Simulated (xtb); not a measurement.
# GFN1-xTB run of C3H3BN− (SMILES C#C[BH2-]C#N)

Aim: the vertical ionisation energy of C3H3BN− at GFN1-xTB, from 2 runs. 

Program for the calculation: xtb 6.7.1.

5 further runs of the same task are left out: 5 set aside as unsound or not needed.

### Step 1. The molecule

The species is C3H3BN− (8 atoms), meant as a singlet with charge -1. As SMILES, `C#C[BH2-]C#N`. The coordinates come from a GFN2-xTB relaxation.

Bond lengths: C1–C2 1.203 Å, C2–B3 1.571 Å, B3–C4 1.560 Å, C4–N5 1.157 Å, C1–H6 1.058 Å, B3–H7 1.223 Å, B3–H8 1.223 Å. Angles: C1–C2–B3 179.1°, C2–B3–C4 108.1°, B3–C4–N5 178.3°, C2–C1–H6 179.5°, C2–B3–H7 110.4°, C2–B3–H8 110.4°, C4–B3–H7 108.5°, C4–B3–H8 108.5°, H7–B3–H8 110.8°.

### Step 2. Energy and forces at GFN1-xTB

The input, xcontrol:

```
$chrg -1
$spin 0
$end
```

The input, start.xyz:

```xyz
8
C3H3BN
C     -0.32613000     1.62460000     1.23052000
C     -0.08184000     0.57921000     0.68700000
B      0.25466000    -0.78952000    -0.00624000
C     -0.03758000    -0.64536000    -1.53184000
N     -0.24447000    -0.57024000    -2.66733000
H     -0.55062000     2.54256000     1.70720000
H      1.43823000    -1.06059000     0.13835000
H     -0.45224000    -1.68067000     0.44235000
```

Launch:

```
$ xtb start.xyz --gfn1 --grad --input xcontrol > xtb.out
```

Log:

```text
* xtb version 6.7.1
[...]
[WARNING] Please study the warnings concerning your input carefully
-1- prog_main_parseArguments: The use of '--gfn1' is discouraged, please use '--gfn 1' next time
########################################################################
[...]
          :  # basis functions                  26          :
[...]
          :  # electrons                        24          :
[...]
          :  Hamiltonian                  GFN1-xTB          :
[...]
          :  net charge                         -1          :
          :  unpaired electrons                  0          :
[...]
   *** convergence criteria satisfied after 10 iterations ***
[...]
         ::                     SUMMARY                     ::
         :::::::::::::::::::::::::::::::::::::::::::::::::::::
         :: total energy             -12.686727619852 Eh    ::
         :: gradient norm              0.009904092253 Eh/a0 ::
         :: HOMO-LUMO gap              5.702097617759 eV    ::
         ::.................................................::
         :: SCC energy               -12.953386391740 Eh    ::
         :: -> electrostatic           0.120748230054 Eh    ::
         :: repulsion energy           0.269021402040 Eh    ::
         :: dispersion energy         -0.002362630152 Eh    ::
         :: halogen bond corr.         0.000000000000 Eh    ::
         :: add. restraining           0.000000000000 Eh    ::
         :: total charge              -1.000000000000 e     ::
         :::::::::::::::::::::::::::::::::::::::::::::::::::::
[...]
        12        2.0000           -0.2239415              -6.0938 (HOMO)
        13                         -0.0143933              -0.3917 (LUMO)
[...]
     #   Z sym  total        # sym  WBO       # sym  WBO       # sym  WBO
 ---------------------------------------------------------------------------
     1   6      3.972 --     2      2.892     6      0.984
     2   6      3.919 --     1      2.892     3      0.964
     3   5      3.789 --     2      0.964     4      0.964     8      0.905
                             7      0.905
     4   6      3.857 --     5      2.824     3      0.964
     5   7      2.946 --     4      2.824
     6   1      0.999 --     1      0.984
     7   1      0.992 --     3      0.905
     8   1      0.992 --     3      0.905
 ---------------------------------------------------------------------------
[...]
          | TOTAL ENERGY              -12.686727619852 Eh   |
          | GRADIENT NORM               0.009904092253 Eh/α |
          | HOMO-LUMO GAP               5.702097617759 eV   |
           -------------------------------------------------
[...]
```

Standard error:

```text
normal termination of xtb
```

It took 0.03 s on 1 thread of Arm Neoverse N1, shared host.

### Step 3. Doublet neutral C3H3BN at the same level

The input, mol.xyz:

```xyz
8
C3H3BN
C     -0.326130     1.624600     1.230520
C     -0.081840     0.579210     0.687000
B      0.254660    -0.789520    -0.006240
C     -0.037580    -0.645360    -1.531840
N     -0.244470    -0.570240    -2.667330
H     -0.550620     2.542560     1.707200
H      1.438230    -1.060590     0.138350
H     -0.452240    -1.680670     0.442350
```

Launch:

```
$ xtb mol.xyz --gfn 1 -u 1 --grad --json > out.txt 2> xtb.err
```

Log:

```text
* xtb version 6.7.1
[...]
          :  # basis functions                  26          :
[...]
          :  # electrons                        23          :
[...]
          :  Hamiltonian                  GFN1-xTB          :
[...]
          :  net charge                          0          :
          :  unpaired electrons                  1          :
[...]
   *** convergence criteria satisfied after 15 iterations ***
[...]
         ::                     SUMMARY                     ::
         :::::::::::::::::::::::::::::::::::::::::::::::::::::
         :: total energy             -12.348133328565 Eh    ::
         :: gradient norm              0.061356697557 Eh/a0 ::
         :: HOMO-LUMO gap              5.915529255266 eV    ::
         ::.................................................::
         :: SCC energy               -12.614792100453 Eh    ::
         :: -> electrostatic           0.012053833960 Eh    ::
         :: repulsion energy           0.269021402040 Eh    ::
         :: dispersion energy         -0.002362630152 Eh    ::
         :: halogen bond corr.         0.000000000000 Eh    ::
         :: add. restraining           0.000000000000 Eh    ::
         :: total charge               0.000000000131 e     ::
         :::::::::::::::::::::::::::::::::::::::::::::::::::::
[...]
        12        1.1338           -0.4532808             -12.3344 (HOMO)
        13                         -0.2358891              -6.4189 (LUMO)
[...]
     #   Z sym  total        # sym  WBO       # sym  WBO       # sym  WBO
 ---------------------------------------------------------------------------
     1   6      3.837 --     2      2.667     6      0.977
     2   6      3.868 --     1      2.667     3      1.040
     3   5      3.596 --     2      1.040     4      0.969     8      0.740
                             7      0.739
     4   6      3.833 --     5      2.760     3      0.969
     5   7      2.939 --     4      2.760
     6   1      0.992 --     1      0.977
     7   1      0.922 --     3      0.739
     8   1      0.923 --     3      0.740
 ---------------------------------------------------------------------------
[...]
          | TOTAL ENERGY              -12.348133328565 Eh   |
          | GRADIENT NORM               0.061356697557 Eh/α |
          | HOMO-LUMO GAP               5.915529255266 eV   |
           -------------------------------------------------
[...]
```

Standard error:

```text
normal termination of xtb
```

It took 0.03 s on 1 thread of Arm Neoverse N1, shared host.

### Step 4. Results

At GFN1-xTB:

| quantity | value |
| --- | --- |
| singlet C3H3BN−: total energy | -12.68673 Eh |
| singlet C3H3BN−: HOMO energy | -6.09 eV |
| singlet C3H3BN−: LUMO energy | -0.39 eV |
| singlet C3H3BN−: HOMO–LUMO gap | 5.70 eV |
| singlet C3H3BN−: dispersion energy | -6.20 kJ/mol |
| singlet C3H3BN−: largest force on an atom | 0.371 eV/Å |
| doublet neutral C3H3BN: total energy | -12.34813 Eh |
| doublet neutral C3H3BN: dipole moment | 3.66 D |
| doublet neutral C3H3BN: HOMO energy (partly filled) | -12.33 eV |
| doublet neutral C3H3BN: LUMO energy | -6.42 eV |
| doublet neutral C3H3BN: dispersion energy | -6.20 kJ/mol |
| doublet neutral C3H3BN: largest force on an atom | 2.316 eV/Å |
| vertical detachment energy (to the doublet neutral) | 9.214 eV |

**Reading.** The vertical ionisation energy comes to 9.21 eV (212 kcal/mol). The largest force (singlet C3H3BN−) is 0.37 eV/Å: the shape isn't a stationary point for this species at this level. No empirical shift is applied, and without it xTB methods put this difference several eV too high. Mulliken charges (singlet C3H3BN−) run from -0.48 on N5 to +0.16 on C4.
